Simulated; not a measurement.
# Y4I: one candidate of a structure search, part 2 of 3

Aim: relax a trial structure of Y4I and see where it ends.

DFT PBE, scalar-relativistic, plane waves, PAW. The steps go on from the part before.

### 3 Coarse relaxation

Input file input.yaml:

```yaml
crystal:
  lattice:
    - [6.28999723, 0.0, 0.0]
    - [0.0, 6.28999723, 0.0]
    - [0.0, 0.0, 6.28999723]
  atoms:
    - { symbol: "Y", position: [0.25, 0.25, 0.25] }
    - { symbol: "Y", position: [0.75, 0.75, 0.25] }
    - { symbol: "Y", position: [0.75, 0.25, 0.75] }
    - { symbol: "Y", position: [0.25, 0.75, 0.75] }
    - { symbol: I, position: [0.0, 0.0, 0.0] }
basis:
  ecutwfc: 420
kpoints:
  mp_grid: { grid: [4, 4, 4] }
hamiltonian:
  xc: pbe
scf:
  occupations: { method: gaussian, width: 0.1 }
  lower_state_search: "off"
output:
  forces: true
  stress: true
  eigenvalues: true
relax:
  adjacent_minimum: "off"
  f_tol: 0.04
  max_steps: 70
  cell: { stress_tol: 0.4 }
```

Started as:

```
> dft run input.yaml --threads 1 --pin off --max-ram 2048MiB --backend cpu --events-out ev --progress --plain --runs-dir out
```

Output:

```text
Warning: RAYON_NUM_THREADS=1 ignored (pool sized by the plan → 1); use --threads N
Engine: dft, aarch64-unknown-linux-gnu
Pseudopotentials: kind: paw
Pseudopotential: Y, paw, valence charge 11, recommended cutoff 420 eV (normal), Y.paw
Pseudopotential: I, paw, valence charge 17, recommended cutoff 420 eV (normal), I.paw
Functional definition: PBE
  parameter kappa = 0.804
  parameter beta = 0.06672455060314922
  exchange = pbe_x(kappa = kappa, mu = beta*pi^2/3)
  correlation = pbe_c(beta = beta)
Crystal: 5 atoms, lattice volume = 248.858 Å³
Basis set: ecut = 420 eV, 4945 PW (Γ), exchange–correlation on 90×90×90 points (8 copies of the dense FFT grid, shifted against one another)
Bands: 37, of which v1, the nominal top of the filled ones, is band 31 counted from 1 (30 counted from 0)
Symmetry: 24 space group operations
Space group: P-43m (ITA 215), of the structure as read, at distance tolerance 6.3e-5 Å
k-points: 10 of 64 (time reversal used)
Non-local potential: Y, projectors of the file, l = 0: 3, l = 1: 2, l = 2: 2, l = 3: 1
Non-local potential: I, projectors of the file, l = 0: 2, l = 1: 2, l = 2: 2, l = 3: 2
PAW form: soft (Blöchl's): semilocal exchange-correlation on the pseudo side does not see the compensation charge
PAW one-centre angular grid: Y, 590 points (default); XC on 64 Gauss nodes
PAW one-centre angular grid: I, 590 points (default); XC on 64 Gauss nodes
Initial density: superposition of atomic densities (neutral atoms: chi_scale 0, normalization atom), corrected by the library's trained network
Initial wavefunctions: pseudopotential atomic-orbital guess
Functional: x = pbe(κ = 0.804, μ = 0.2195149727645171), c = pbe(β = 0.06672455060314922)
SCF iter   1: F=—  HF=-22903.543648 eV  |F-HF|=—  |Δ(HF+E_count)|=         —  Δρ=3.50e-3  dr2=6.94e-2  ethr=1.77e-3  ⟨swp⟩=9.0  Hψ=1849  notcnv=0
preconditioner: auto → Kerker (q_TF=auto, 2.158 Å⁻¹)  [metal: Δε(μ)=0.061 eV  Ē_g=3.318 eV  σ=0.100 eV  W_gap=0.33  n_scr=32 (ndim 8)  ℏωp=9.7 eV  f_vac=0.000  D(μ)=8.04/eV (n_scr^D=56)]
SCF iter   2: F=—  HF=-22903.538996 eV  |F-HF|=—  |Δ(HF+E_count)|=   4.65e-3  Δρ=2.20e-3  dr2=3.74e-2  ethr=1.14e-4  ⟨swp⟩=2.0  Hψ=506  notcnv=0
SCF iter   3: F=—  HF=-22903.533530 eV  |F-HF|=—  |Δ(HF+E_count)|=   5.47e-3  Δρ=5.00e-4  dr2=4.02e-4  ethr=6.13e-5  ⟨swp⟩=2.1  Hψ=467  notcnv=0
SCF iter   4: F=—  HF=-22903.533613 eV  |F-HF|=—  |Δ(HF+E_count)|=   8.32e-5  Δρ=1.59e-4  dr2=7.31e-5  ethr=6.58e-7  ⟨swp⟩=2.8  Hψ=708  notcnv=0
SCF iter   5: F=—  HF=-22903.533545 eV  |F-HF|=—  |Δ(HF+E_count)|=   6.76e-5  Δρ=5.27e-5  dr2=9.78e-6  ethr=1.20e-7  ⟨swp⟩=2.4  Hψ=577  notcnv=0
SCF iter   6: F=—  HF=-22903.533550 eV  |F-HF|=—  |Δ(HF+E_count)|=   5.12e-6  Δρ=1.12e-5  dr2=5.36e-7  ethr=1.60e-8  ⟨swp⟩=2.0  Hψ=470  notcnv=0
SCF iter   7: F=-22903.533551 eV  HF=-22903.533551 eV  |F-HF|=3.06e-9  |Δ(HF+E_count)|=   2.63e-7  Δρ=2.49e-6  dr2=2.47e-8  ethr=1.64e-10  ⟨swp⟩=10.2  Hψ=1720  notcnv=0
SCF 1 converged in 7 iterations: F = -22903.533551 eV  dr2 = 2.47e-8
relax step   1: F+E_penalty+E_count = -22903.53355071 eV  Δ(F+E_penalty+E_count) = +0.000e0 eV  max|allowed force component| = 1.400e0 eV/Å  Δτ_max = 0.0000 Å  P = -1.762 GPa  Ω = 248.858 Å³  (7 SCF iters, dr2 threshold 1.00e-7 eV, accepted)
Crystal: 5 atoms, lattice volume = 234.989 Å³
Basis set: ecut = 420 eV, 4625 PW (Γ), exchange–correlation on 90×90×90 points (8 copies of the dense FFT grid, shifted against one another)
Initial density: handed on by an earlier stage of this run
Initial wavefunctions: those handed on with the density
SCF iter   1: F=—  HF=-22905.604458 eV  |F-HF|=—  |Δ(HF+E_count)|=         —  Δρ=1.32e-2  dr2=2.28e0  ethr=3.10e-3  ⟨swp⟩=11.0  Hψ=1750  notcnv=0
preconditioner: auto → Kerker (q_TF=auto, 2.179 Å⁻¹)  [metal: Δε(μ)=0.064 eV  Ē_g=3.038 eV  σ=0.100 eV  W_gap=0.34  n_scr=32 (ndim 8)  ℏωp=10.0 eV  f_vac=0.000  D(μ)=13.80/eV (n_scr^D=146)]
SCF iter   2: F=—  HF=-22905.326580 eV  |F-HF|=—  |Δ(HF+E_count)|=   2.78e-1  Δρ=7.76e-3  dr2=9.06e-1  ethr=3.10e-3  ⟨swp⟩=1.9  Hψ=464  notcnv=0  defer=1
SCF iter   3: F=—  HF=-22905.172479 eV  |F-HF|=—  |Δ(HF+E_count)|=   1.54e-1  Δρ=1.61e-3  dr2=1.43e-2  ethr=1.49e-3  ⟨swp⟩=3.5  Hψ=541  notcnv=0  defer=3
SCF iter   4: F=—  HF=-22905.172296 eV  |F-HF|=—  |Δ(HF+E_count)|=   1.83e-4  Δρ=4.13e-4  dr2=1.08e-3  ethr=2.34e-5  ⟨swp⟩=2.5  Hψ=538  notcnv=0  defer=1
SCF iter   5: F=—  HF=-22905.172211 eV  |F-HF|=—  |Δ(HF+E_count)|=   8.51e-5  Δρ=1.82e-4  dr2=3.94e-4  ethr=1.78e-6  ⟨swp⟩=2.2  Hψ=597  notcnv=0  defer=1
SCF iter   6: F=—  HF=-22905.172085 eV  |F-HF|=—  |Δ(HF+E_count)|=   1.26e-4  Δρ=4.38e-5  dr2=1.44e-5  ethr=6.46e-7  ⟨swp⟩=2.0  Hψ=464  notcnv=0  defer=1
SCF iter   7: F=—  HF=-22905.172085 eV  |F-HF|=—  |Δ(HF+E_count)|=   6.14e-7  Δρ=1.35e-5  dr2=7.26e-7  ethr=2.36e-8  ⟨swp⟩=2.8  Hψ=694  notcnv=0  defer=1
SCF iter   8: F=-22905.172085 eV  HF=-22905.172085 eV  |F-HF|=4.35e-8  |Δ(HF+E_count)|=   1.80e-8  Δρ=4.71e-6  dr2=7.42e-8  ethr=8.20e-10  ⟨swp⟩=9.7  Hψ=1763  notcnv=0
SCF 2 converged in 8 iterations: F = -22905.172085 eV  dr2 = 7.42e-8
relax step   2: F+E_penalty+E_count = -22905.17208521 eV  Δ(F+E_penalty+E_count) = -1.639e0 eV  max|allowed force component| = 7.314e-1 eV/Å  Δτ_max = 0.1947 Å  P = -3.494 GPa  Ω = 234.989 Å³  energy of the carried Pulay correction = +4.179e-4 eV  (8 SCF iters, dr2 threshold 5.00e-7 eV, accepted)
Crystal: 5 atoms, lattice volume = 207.085 Å³
Basis set: ecut = 420 eV, 3959 PW (Γ), exchange–correlation on 90×90×90 points (8 copies of the dense FFT grid, shifted against one another)
SCF iter   1: F=—  HF=-22907.091987 eV  |F-HF|=—  |Δ(HF+E_count)|=         —  Δρ=1.77e-2  dr2=3.85e0  ethr=3.10e-3  ⟨swp⟩=11.0  Hψ=1735  notcnv=0
preconditioner: auto → Kerker (q_TF=auto, 2.225 Å⁻¹)  [metal: Δε(μ)=0.054 eV  Ē_g=2.931 eV  σ=0.100 eV  W_gap=0.30  n_scr=32 (ndim 8)  ℏωp=10.6 eV  f_vac=0.000  D(μ)=10.97/eV (n_scr^D=92)]
SCF iter   2: F=—  HF=-22906.588811 eV  |F-HF|=—  |Δ(HF+E_count)|=   5.03e-1  Δρ=1.11e-2  dr2=1.65e0  ethr=3.10e-3  ⟨swp⟩=2.3  Hψ=491  notcnv=0
SCF iter   3: F=—  HF=-22906.284834 eV  |F-HF|=—  |Δ(HF+E_count)|=   3.04e-1  Δρ=2.86e-3  dr2=5.68e-2  ethr=2.70e-3  ⟨swp⟩=3.2  Hψ=556  notcnv=0  defer=1
SCF iter   4: F=—  HF=-22906.279570 eV  |F-HF|=—  |Δ(HF+E_count)|=   5.26e-3  Δρ=8.00e-4  dr2=4.04e-3  ethr=9.32e-5  ⟨swp⟩=2.2  Hψ=528  notcnv=0  defer=1
SCF iter   5: F=—  HF=-22906.279263 eV  |F-HF|=—  |Δ(HF+E_count)|=   3.07e-4  Δρ=3.42e-4  dr2=1.06e-3  ethr=6.62e-6  ⟨swp⟩=2.2  Hψ=533  notcnv=0  defer=1
SCF iter   6: F=—  HF=-22906.279138 eV  |F-HF|=—  |Δ(HF+E_count)|=   1.24e-4  Δρ=6.77e-5  dr2=1.83e-5  ethr=1.74e-6  ⟨swp⟩=2.0  Hψ=450  notcnv=0  defer=1
SCF iter   7: F=—  HF=-22906.279060 eV  |F-HF|=—  |Δ(HF+E_count)|=   7.86e-5  Δρ=2.65e-5  dr2=4.61e-6  ethr=2.99e-8  ⟨swp⟩=2.1  Hψ=683  notcnv=0  defer=1
SCF iter   8: F=-22906.279059 eV  HF=-22906.279059 eV  |F-HF|=1.32e-7  |Δ(HF+E_count)|=   6.09e-7  Δρ=7.27e-6  dr2=3.32e-7  ethr=8.20e-10  ⟨swp⟩=6.7  Hψ=2137  notcnv=0
SCF 3 converged in 8 iterations: F = -22906.279059 eV  dr2 = 3.32e-7
relax step   3: F+E_penalty+E_count = -22906.27905896 eV  Δ(F+E_penalty+E_count) = -1.107e0 eV  max|allowed force component| = 1.575e-1 eV/Å  Δτ_max = 0.1947 Å  P = -1.435 GPa  Ω = 207.085 Å³  energy of the carried Pulay correction = +1.336e-3 eV  (8 SCF iters, dr2 threshold 5.00e-7 eV, accepted)
Crystal: 5 atoms, lattice volume = 195.223 Å³
Basis set: ecut = 420 eV, 3791 PW (Γ), exchange–correlation on 90×90×90 points (8 copies of the dense FFT grid, shifted against one another)
iter 1 solved again at ethr=1.27e-3 eV; its pass at ethr=3.10e-3 eV (dr2=7.75e-1 eV) is discarded
SCF iter   1: F=—  HF=-22906.467134 eV  |F-HF|=—  |Δ(HF+E_count)|=         —  Δρ=8.27e-3  dr2=7.85e-1  ethr=1.27e-3  ⟨swp⟩=1.0  Hψ=2041  notcnv=0
preconditioner: auto → Kerker (q_TF=auto, 2.247 Å⁻¹)  [metal: Δε(μ)=0.038 eV  Ē_g=3.048 eV  σ=0.100 eV  W_gap=0.21  n_scr=32 (ndim 8)  ℏωp=11.0 eV  f_vac=0.000  D(μ)=12.94/eV (n_scr^D=146)]
SCF iter   2: F=—  HF=-22906.363884 eV  |F-HF|=—  |Δ(HF+E_count)|=   1.03e-1  Δρ=4.92e-3  dr2=3.00e-1  ethr=1.27e-3  ⟨swp⟩=2.0  Hψ=399  notcnv=0
SCF iter   3: F=—  HF=-22906.310267 eV  |F-HF|=—  |Δ(HF+E_count)|=   5.36e-2  Δρ=1.01e-3  dr2=5.12e-3  ethr=4.91e-4  ⟨swp⟩=2.8  Hψ=557  notcnv=0  defer=1
SCF iter   4: F=—  HF=-22906.310157 eV  |F-HF|=—  |Δ(HF+E_count)|=   1.10e-4  Δρ=3.28e-4  dr2=5.45e-4  ethr=8.39e-6  ⟨swp⟩=2.6  Hψ=522  notcnv=0  defer=1
SCF iter   5: F=—  HF=-22906.310128 eV  |F-HF|=—  |Δ(HF+E_count)|=   2.94e-5  Δρ=1.28e-4  dr2=1.35e-4  ethr=8.93e-7  ⟨swp⟩=2.0  Hψ=535  notcnv=0  defer=1
SCF iter   6: F=—  HF=-22906.310034 eV  |F-HF|=—  |Δ(HF+E_count)|=   9.40e-5  Δρ=2.78e-5  dr2=2.75e-6  ethr=2.21e-7  ⟨swp⟩=2.0  Hψ=454  notcnv=0  defer=1
SCF iter   7: F=—  HF=-22906.310034 eV  |F-HF|=—  |Δ(HF+E_count)|=   1.04e-7  Δρ=1.29e-5  dr2=1.20e-6  ethr=8.20e-10  ⟨swp⟩=8.8  Hψ=1788  notcnv=0
SCF iter   8: F=-22906.310033 eV  HF=-22906.310033 eV  |F-HF|=1.49e-8  |Δ(HF+E_count)|=   2.06e-7  Δρ=3.25e-6  dr2=4.84e-8  ethr=8.20e-10  ⟨swp⟩=3.4  Hψ=1367  notcnv=0
SCF 4 converged in 8 iterations: F = -22906.310033 eV  dr2 = 4.84e-8
relax step   4: F+E_penalty+E_count = -22906.31003337 eV  Δ(F+E_penalty+E_count) = -3.097e-2 eV  max|allowed force component| = 1.927e-1 eV/Å  Δτ_max = 0.0661 Å  P = +0.668 GPa  Ω = 195.223 Å³  energy of the carried Pulay correction = +1.761e-3 eV  (8 SCF iters, dr2 threshold 5.00e-7 eV, accepted)
Crystal: 5 atoms, lattice volume = 199.400 Å³
Basis set: ecut = 420 eV, 3887 PW (Γ), exchange–correlation on 90×90×90 points (8 copies of the dense FFT grid, shifted against one another)
iter 1 solved again at ethr=3.40e-4 eV; its pass at ethr=3.10e-3 eV (dr2=2.07e-1 eV) is discarded
SCF iter   1: F=—  HF=-22906.372286 eV  |F-HF|=—  |Δ(HF+E_count)|=         —  Δρ=4.29e-3  dr2=2.09e-1  ethr=3.40e-4  ⟨swp⟩=1.0  Hψ=1943  notcnv=0
preconditioner: auto → Kerker (q_TF=auto, 2.240 Å⁻¹)  [metal: Δε(μ)=0.012 eV  Ē_g=3.189 eV  σ=0.100 eV  W_gap=0.07  n_scr=32 (ndim 8)  ℏωp=10.8 eV  f_vac=0.000  D(μ)=14.28/eV (n_scr^D=170)]
SCF iter   2: F=—  HF=-22906.346412 eV  |F-HF|=—  |Δ(HF+E_count)|=   2.59e-2  Δρ=2.22e-3  dr2=6.23e-2  ethr=3.40e-4  ⟨swp⟩=1.2  Hψ=375  notcnv=0
SCF iter   3: F=—  HF=-22906.336385 eV  |F-HF|=—  |Δ(HF+E_count)|=   1.00e-2  Δρ=2.91e-4  dr2=3.07e-4  ethr=1.02e-4  ⟨swp⟩=2.0  Hψ=429  notcnv=0
SCF iter   4: F=—  HF=-22906.336427 eV  |F-HF|=—  |Δ(HF+E_count)|=   4.14e-5  Δρ=1.21e-4  dr2=4.13e-5  ethr=5.03e-7  ⟨swp⟩=3.3  Hψ=647  notcnv=0
SCF iter   5: F=—  HF=-22906.336429 eV  |F-HF|=—  |Δ(HF+E_count)|=   2.55e-6  Δρ=3.20e-5  dr2=4.27e-6  ethr=6.77e-8  ⟨swp⟩=2.0  Hψ=628  notcnv=0
SCF iter   6: F=-22906.336429 eV  HF=-22906.336429 eV  |F-HF|=9.78e-8  |Δ(HF+E_count)|=   1.48e-7  Δρ=1.15e-5  dr2=4.10e-7  ethr=8.20e-10  ⟨swp⟩=10.6  Hψ=1963  notcnv=0
SCF 5 converged in 6 iterations: F = -22906.336429 eV  dr2 = 4.10e-7
relax step   5: F+E_penalty+E_count = -22906.33642912 eV  Δ(F+E_penalty+E_count) = -2.640e-2 eV  max|allowed force component| = 8.014e-3 eV/Å  Δτ_max = 0.0328 Å  P = -0.194 GPa  Ω = 199.400 Å³  energy of the carried Pulay correction = +1.609e-3 eV  (6 SCF iters, dr2 threshold 5.00e-7 eV, accepted)
Basis set: ecut = 420 eV, 3887 PW (Γ), exchange–correlation on 80×80×80 points (8 copies of the dense FFT grid, shifted against one another)
Initial wavefunctions: pseudopotential atomic-orbital guess (no wavefunctions were taken with the density)
iter 1 solved again at ethr=3.73e-7 eV; its pass at ethr=3.10e-3 eV (dr2=2.28e-4 eV) is discarded
SCF iter   1: F=—  HF=-22906.334980 eV  |F-HF|=—  |Δ(HF+E_count)|=         —  Δρ=8.25e-5  dr2=1.93e-6  ethr=3.73e-7  ⟨swp⟩=4.2  Hψ=2799  notcnv=0
preconditioner: auto → Kerker (q_TF=auto, 2.240 Å⁻¹)  [metal: Δε(μ)=0.012 eV  Ē_g=3.173 eV  σ=0.100 eV  W_gap=0.07  n_scr=32 (ndim 8)  ℏωp=10.8 eV  f_vac=0.000  D(μ)=13.48/eV (n_scr^D=146)]
SCF iter   2: F=—  HF=-22906.334997 eV  |F-HF|=—  |Δ(HF+E_count)|=   1.74e-5  Δρ=4.29e-5  dr2=5.74e-7  ethr=3.16e-9  ⟨swp⟩=2.0  Hψ=661  notcnv=0
SCF iter   3: F=—  HF=-22906.334998 eV  |F-HF|=—  |Δ(HF+E_count)|=   9.68e-7  Δρ=4.51e-6  dr2=3.53e-8  ethr=9.41e-10  ⟨swp⟩=2.8  Hψ=674  notcnv=0
SCF iter   4: F=—  HF=-22906.334998 eV  |F-HF|=—  |Δ(HF+E_count)|=   8.01e-9  Δρ=1.33e-6  dr2=6.44e-9  ethr=5.79e-11  ⟨swp⟩=2.0  Hψ=425  notcnv=0
SCF iter   5: F=-22906.334998 eV  HF=-22906.334998 eV  |F-HF|=1.82e-11  |Δ(HF+E_count)|=  1.82e-11  Δρ=3.13e-7  dr2=2.85e-10  ethr=5.25e-12  ⟨swp⟩=6.2  Hψ=1432  notcnv=0
SCF 6 converged in 5 iterations: F = -22906.334998 eV  dr2 = 2.85e-10
relax step   6: F+E_penalty+E_count = -22906.33499835 eV  Δ(F+E_penalty+E_count) = +1.431e-3 eV  max|allowed force component| = 8.113e-3 eV/Å  Δτ_max = 0.0000 Å  P = -0.196 GPa  Ω = 199.400 Å³  stress off target by 1.96e-1 GPa  SCF on the basis re-selected at this cell (its energy is not comparable with the rows above)  (5 SCF iters)
basis re-selected at this cell: Δ(F+E_penalty+E_count) = +1.431e-3 eV, ΔP = -0.002 GPa vs the last step (what re-selecting the basis moved, of the pressure what is left beyond the Pulay correction that the steps carried, after the strain that the cell walked since its last selection, with what the two solves' SCF thresholds leave and, on support functions, any second-order correction that the steps lacked; it is no measure of the basis error at this ecutwfc). The dense FFT grid was sized anew with the basis: this SCF ran on 40×40×40 points, the steps before it on 45×45×45, so part of this shift can come from that change (see relax.cell in the input reference). This SCF's stress stands 1.96e-1 GPa from its target on what of the cell is left free (relax.cell.stress_tol is 4.00e-1 GPa) and its largest allowed force component is 8.11e-3 eV/Å (relax.f_tol is 4.00e-2 eV/Å): within both
SCF converged after 5 iterations
Free energy (F): -22906.334998 eV
Harris-Foulkes:  -22906.334998 eV  (|F-HF|=1.82e-11)
Internal energy: -22906.267586 eV  (E = F + TS)
E sigma→0 (E₀):  -22906.301292 eV
Entropy (-TS):   -0.067413 eV (-13.483 meV/atom)
Fermi energy:    7.671994 eV
--- Per-component energies (eV) ---
  E_band       = -980.193885
  E_kinetic    = 1401.292626
  E_local      = -5154.978507  (includes V_loc(G=0)·N_el)
  E_nonlocal   = 109.574878
  E_hartree    = 2105.895607
  E_xc         = -816.295677
  E_vxc        = -918.086989  (∫ρ·V_xc dr)
  E_paw        = -16117.819918  (= ΣΔE_a)
  E_vpaw       = -629.786478  (= ΣTr[D̂ρ^β])
  E_aug_tail   = -0.000002  (compensation charges beyond the density's cutoff)
  E_ewald      = -4433.936592
  E_smearing   = -0.067413  (= −TS)
  E_closure    = -0.000000  (closes the sum)
  Σ components = -22906.334998   (vs F -22906.334998, Δ=0.00e0)
--- Forces (eV/Å), atoms counted from 1 ---
  atom   1  Y     -0.00811319    -0.00811319    -0.00811319
  atom   2  Y      0.00811319     0.00811319    -0.00811319
  atom   3  Y      0.00811319    -0.00811319     0.00811319
  atom   4  Y     -0.00811319     0.00811319     0.00811319
  atom   5  I      0.00000000    -0.00000000     0.00000000
  max |Σ_I F_I| component: 1.39e-17 eV/Å
--- Stress (GPa, compression-positive) ---
       -0.196421       0.000000      -0.000000
        0.000000      -0.196421       0.000000
       -0.000000       0.000000      -0.196421
  P = ⅓ Tr σ = -0.1964 GPa (-1.964 kbar)
--- Band table (eV; the first three rows and the last of 10) ---
  k-point 0: bands = ["-39.2773", "-39.2773", "-39.2773", "-39.2667", "-39.2667", "-35.7262", "-35.6920", "-35.6920", "-35.6920", "-15.8988", "-15.7662", "-15.7662", "-15.7205", "-15.7205", "-15.7205", "-15.6343", "-15.6343", "-15.6343", "-15.5559", "-15.5559", "-15.5559", "-7.0544", "2.4883", "2.4883", "2.4883", "4.2515", "7.1519", "7.1519", "7.1519", "7.1992", "7.1992", "7.2018", "7.9029", "7.9029", "9.2470", "9.2470", "9.2470"]
  k-point 1: bands = ["-39.2773", "-39.2773", "-39.2773", "-39.2667", "-39.2667", "-35.7245", "-35.6937", "-35.6920", "-35.6920", "-15.8781", "-15.7599", "-15.7594", "-15.7266", "-15.7266", "-15.7242", "-15.6413", "-15.6265", "-15.6265", "-15.5827", "-15.5580", "-15.5580", "-7.0409", "2.2625", "2.5364", "2.5364", "4.7669", "6.8409", "7.1270", "7.1830", "7.1830", "7.2993", "7.5247", "7.7890", "7.8281", "8.9168", "9.0354", "9.0354"]
  k-point 2: bands = ["-39.2773", "-39.2773", "-39.2773", "-39.2667", "-39.2667", "-35.7225", "-35.6957", "-35.6920", "-35.6920", "-15.8531", "-15.7601", "-15.7516", "-15.7320", "-15.7320", "-15.7184", "-15.6493", "-15.6190", "-15.6190", "-15.6167", "-15.5606", "-15.5606", "-7.0274", "2.0876", "2.5861", "2.5861", "5.7944", "5.8438", "7.0875", "7.2164", "7.2164", "7.4843", "7.6615", "7.8162", "8.0220", "8.4585", "8.8420", "8.8420"]
  k-point 9: bands = ["-39.2773", "-39.2773", "-39.2773", "-39.2667", "-39.2667", "-35.7186", "-35.6945", "-35.6945", "-35.6945", "-15.9026", "-15.7940", "-15.7940", "-15.7940", "-15.6787", "-15.6787", "-15.6100", "-15.6100", "-15.6100", "-15.5665", "-15.5665", "-15.5665", "-7.0296", "2.3655", "2.3655", "2.3655", "6.3834", "6.3834", "6.3834", "6.4633", "8.1302", "8.1302", "8.1302", "8.5336", "8.5336", "9.0301", "9.0301", "9.0301"]
--- Relaxed structure (5 steps of the walk, 5 accepted, 1 SCFs on fresh bases) ---
  F+E_penalty+E_count = -22906.33499835 eV   max|allowed force component| = 8.113e-3 eV/Å   (the final SCF, on the basis selected at the relaxed cell)
  cell:  # Å, volume = 199.3997 Å³
    - [5.842178872077048, -3.482723316100251e-33, -3.0172902462066694e-33]
    - [-1.396299209680746e-33, 5.842178872077048, 4.3012435424648265e-33]
    - [-3.145685575832485e-33, 4.4296388720906425e-33, 5.842178872077048]
  atoms:
    - { symbol: Y, position: [0.2888053882786383, 0.2888053882786383, 0.2888053882786383] }
    - { symbol: Y, position: [0.7111946117213618, 0.7111946117213618, 0.2888053882786383] }
    - { symbol: Y, position: [0.7111946117213618, 0.2888053882786383, 0.7111946117213618] }
    - { symbol: Y, position: [0.2888053882786383, 0.7111946117213618, 0.7111946117213618] }
    - { symbol: I, position: [1.1031632686279013e-18, 7.722142880395288e-19, -1.1031632686278988e-18] }
```

Run time: 53 s. Hardware: 1 thread of Arm Neoverse V1, shared host; peak memory 0.43 GiB.

Step by step:

| step | E - E(step 1) (eV/cell) | largest force component (eV/Å) | pressure (GPa) | volume (Å³) |
| --- | --- | --- | --- | --- |
| 1 | 0.0000 | 1.3996 | -1.76 | 248.86 |
| 2 | -1.6385 | 0.7314 | -3.49 | 234.99 |
| 3 | -2.7455 | 0.1575 | -1.44 | 207.08 |
| 4 | -2.7765 | 0.1927 | 0.67 | 195.22 |
| 5 | -2.8029 | 0.0080 | -0.19 | 199.40 |
| 6 | -2.8014 | 0.0081 | -0.20 | 199.40 |

Step 1 is the start. Step 6 repeats the geometry before it on a plane-wave basis chosen anew for that cell, so its energy need not be comparable with the rows above.

|  | before | after | change |
| --- | --- | --- | --- |
| a (Å) | 6.290 | 5.842 | -7.1 % |
| b (Å) | 6.290 | 5.842 | -7.1 % |
| c (Å) | 6.290 | 5.842 | -7.1 % |
| volume (Å³/atom) | 49.77 | 39.88 | -19.9 % |
| shortest distance (Å) | 2.724 | 2.922 | +7.3 % |
| space group (0.01 Å) | P-43m | P-43m | same |

Forces and stress were held to the start's 24 operations: a distortion of lower symmetry was not tested.

[end of part 2 of 3]
